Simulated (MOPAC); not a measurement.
**InH3S2O (SMILES [OH][In]([SH])[SH]): PM6-D3H4**

Aim: the vertical ionisation energy of InH3S2O at PM6-D3H4, from 2 runs. 

The calculation is run with MOPAC 23.2.5.

2 further runs of the same task are left out: 2 set aside as unsound or not needed.

### 1 Starting point

The species is InH3S2O (7 atoms), meant as a singlet with charge 0. SMILES: `[OH][In]([SH])[SH]`. The shape was relaxed beforehand at PM6-D3H4. This is one conformer, not always the lowest.

Bond lengths: O1–In2 2.043 Å, In2–S3 2.423 Å, In2–S4 2.425 Å, O1–H5 0.942 Å, S3–H6 1.353 Å, S4–H7 1.352 Å. Angles: O1–In2–S3 115.5°, O1–In2–S4 118.2°, S3–In2–S4 126.2°, In2–O1–H5 114.3°, In2–S3–H6 95.3°, In2–S4–H7 95.9°.

### 2 The harmonic vibrations at PM6-D3H4

Input file input.mop:

```
FORCE THERMO(200,600,200) PM6-D3H4 AUX(PRECISION=6) T=10M THREADS=1
H3InOS2
[OH][In]([SH])[SH]
O     -1.903828 1     0.538522 1    -0.517947 1
In    -0.014244 1    -0.057954 1    -0.022069 1
S      1.417359 1     1.666034 1     0.899326 1
S      0.591597 1    -2.375854 1    -0.396057 1
H     -2.445085 1    -0.145586 1    -0.873355 1
H      0.490745 1     2.649426 1     0.829837 1
H      1.855769 1    -2.265422 1     0.069041 1
```

The run is started by

```
$ mopac input.mop
```

input.out:

```text
MOPAC v23.2.5
PM6-D3H4 CALCULATION RESULTS
[...]
           Empirical Formula: H3 O In S2  =     7 atoms
      MOLECULAR POINT GROUP   :   Cs
[...]
 DIPOLE           X         Y         Z       TOTAL
 POINT-CHG.     1.357    -0.112     0.007     1.362
 HYBRID        -0.473    -0.490    -0.002     0.682
 SUM            0.884    -0.603     0.005     1.070
          GRADIENT NORM =   0.01259
[...]
          ZERO POINT ENERGY      17.935 KCAL/MOL
[...]
 FREQUENCY            76.89         In2 -- S 3         +41.5% (418.0%)      0.8%
[...]
 FREQUENCY           102.96         O 1 -- In2         +36.0% ( 82.4%)      0.0%
[...]
 FREQUENCY           920.78         O 1 -- H 5         +51.0% ( 98.7%)      9.8%
[...]
 FREQUENCY          2457.65         O 1 -- H 5         +52.6% (100.0%)     97.9%
[...]
 FREQUENCY          2672.43         S 3 -- H 6         +99.6% ( 99.8%)    100.0%
[...]
 FREQUENCY          2681.99         S 4 -- H 7         +99.6% ( 99.8%)    100.0%
[...]
   TEMP. (K)   PARTITION FUNCTION   H.O.F.    ENTHALPY  HEAT CAPACITY ENTROPY
                                   KCAL/MOL   CAL/MOLE    CAL/K/MOL  CAL/K/MOL
 298.00  VIB.     0.1410D+03                  3074.2842    17.1795    20.1499
         ROT.     0.3518D+06                   888.2803     2.9808    28.3591
         INT.     0.4959D+08                  3962.5645    20.1603    48.5090
         TRA.     0.2693D+28                  1480.4672     4.9680    41.7514
         TOT.                      -47.805    5443.0317    25.1283    90.2604
 200.00  VIB.     0.2319D+02                  1544.7117    13.8006    13.9707
         ROT.     0.1934D+06                   596.1613     2.9808    27.1704
[...]
           FORCE CONSTANT IN CARTESIAN COORDINATES (Millidynes/A)
    ATOM   CHEMICAL       X               Y               Z
   NUMBER   SYMBOL  FORCE CONSTANT  FORCE CONSTANT  FORCE CONSTANT
      1       O        4.881979        2.620549        0.093836
      2      In        5.914568        5.017506        0.297278
      3       S        3.869489        3.497219        0.051509
      4       S        4.209087        3.172827        0.046487
      5       H        1.325685        2.543150        0.032362
      6       H        3.049760        1.330775        0.017781
      7       H        3.615773        0.794246        0.012956
[...]
 * JOB ENDED NORMALLY *
[...]
```

Run time: 0.18 s. Hardware: 1 thread of AMD EPYC 9R45 (Zen 5), shared host.

### 3 The doublet cation: a single-point energy at PM6-D3H4

Input file run.mop:

```
PM6-D3H4 1SCF DOUBLET CHARGE=1 DISP AUX(PRECISION=6) T=10M THREADS=1
PM6-D3H4 energy

O -1.903828 1 0.538522 1 -0.517947 1
In -0.014244 1 -0.057954 1 -0.022069 1
S 1.417359 1 1.666034 1 0.899326 1
S 0.591597 1 -2.375854 1 -0.396057 1
H -2.445085 1 -0.145586 1 -0.873355 1
H 0.490745 1 2.649426 1 0.829837 1
H 1.855769 1 -2.265422 1 0.069041 1
```

The run is started by

```
$ mopac run.mop
```

run.out:

```text
MOPAC v23.2.5
PM6-D3H4 CALCULATION RESULTS
[...]
           Empirical Formula: H3 O In S2  =     7 atoms
      MOLECULAR POINT GROUP   :   Cs
[...]
     SCF FIELD WAS ACHIEVED
[...]
                              SUM =        168.45472 KCAL/MOL = FINAL HEAT OF FORMATION
          TOTAL ENERGY            =       -727.26668 EV
          ELECTRONIC ENERGY       =      -1724.79145 EV
          CORE-CORE REPULSION     =        997.52477 EV
          COSMO AREA              =        140.78 SQUARE ANGSTROMS
          COSMO VOLUME            =        129.39 CUBIC ANGSTROMS
          IONIZATION POTENTIAL    =         13.590483 EV
          ALPHA SOMO LUMO (EV)    =        -13.596 -6.959
          BETA  SOMO LUMO (EV)    =        -13.590 -8.830
          NO. OF ALPHA ELECTRONS  =         12
          NO. OF BETA  ELECTRONS  =         11
          MOLECULAR WEIGHT        =        197.9631         POINT GROUP:  Cs
[...]
                             CARTESIAN COORDINATES
   1    O       -1.903828000     0.538522000    -0.517947000
   2   In       -0.014244000    -0.057954000    -0.022069000
   3    S        1.417359000     1.666034000     0.899326000
   4    S        0.591597000    -2.375854000    -0.396057000
   5    H       -2.445085000    -0.145586000    -0.873355000
   6    H        0.490745000     2.649426000     0.829837000
   7    H        1.855769000    -2.265422000     0.069041000
           Empirical Formula: H3 O In S2  =     7 atoms
      MOLECULAR POINT GROUP   :   Cs
[...]
              NET ATOMIC CHARGES AND DIPOLE CONTRIBUTIONS
  ATOM NO.   TYPE          CHARGE      No. of ELECS.   s-Pop       p-Pop       d-Pop
    1          O          -0.664919        6.6649     1.80192     4.86300
    2         In           0.736823        2.2632     1.01044     1.25273
    3          S           0.355010        5.6450     1.91678     3.56027     0.16794
    4          S          -0.179364        6.1794     1.93854     4.10651     0.13431
    5          H           0.342074        0.6579     0.65793
    6          H           0.210523        0.7895     0.78948
    7          H           0.199853        0.8001     0.80015
 DIPOLE           X         Y         Z       TOTAL
 POINT-CHG.     5.416     3.727     2.792     7.142
 HYBRID        -0.443     0.149    -0.116     0.482
 SUM            4.972     3.876     2.676     6.849
[...]
                    (S**2)  =    0.765059
[...]
 * JOB ENDED NORMALLY *
[...]
```

Run time: 0.06 s. Hardware: 1 thread of AMD EPYC 9R45 (Zen 5), shared host.

### 4 What came out

Level: PM6-D3H4.

| quantity | value |
| --- | --- |
| run 2, PM6-D3H4: heat of formation | -47.8 kcal/mol |
| run 2, PM6-D3H4: lowest harmonic wavenumber | 77 cm⁻¹ |
| run 2, PM6-D3H4: highest harmonic wavenumber | 2682 cm⁻¹ |
| run 2, PM6-D3H4: zero-point energy | 75.0 kJ/mol |
| doublet cation: total energy | -26.72656 Eh |
| doublet cation: HOMO energy (over α and β) | -13.59 eV |
| doublet cation: LUMO energy (over α and β) | -8.83 eV |
| doublet cation: dispersion energy | -2.28 kJ/mol |
| doublet cation: heat of formation | 168.5 kcal/mol |
| doublet cation: ⟨S²⟩ | 0.765 |
| vertical ionisation energy (to the doublet cation) | 9.378 eV |

In words: Removing an electron at fixed nuclei costs 9.38 eV (216 kcal/mol). All 15 modes (run 2, PM6-D3H4) are real, so the shape is a minimum at this level.
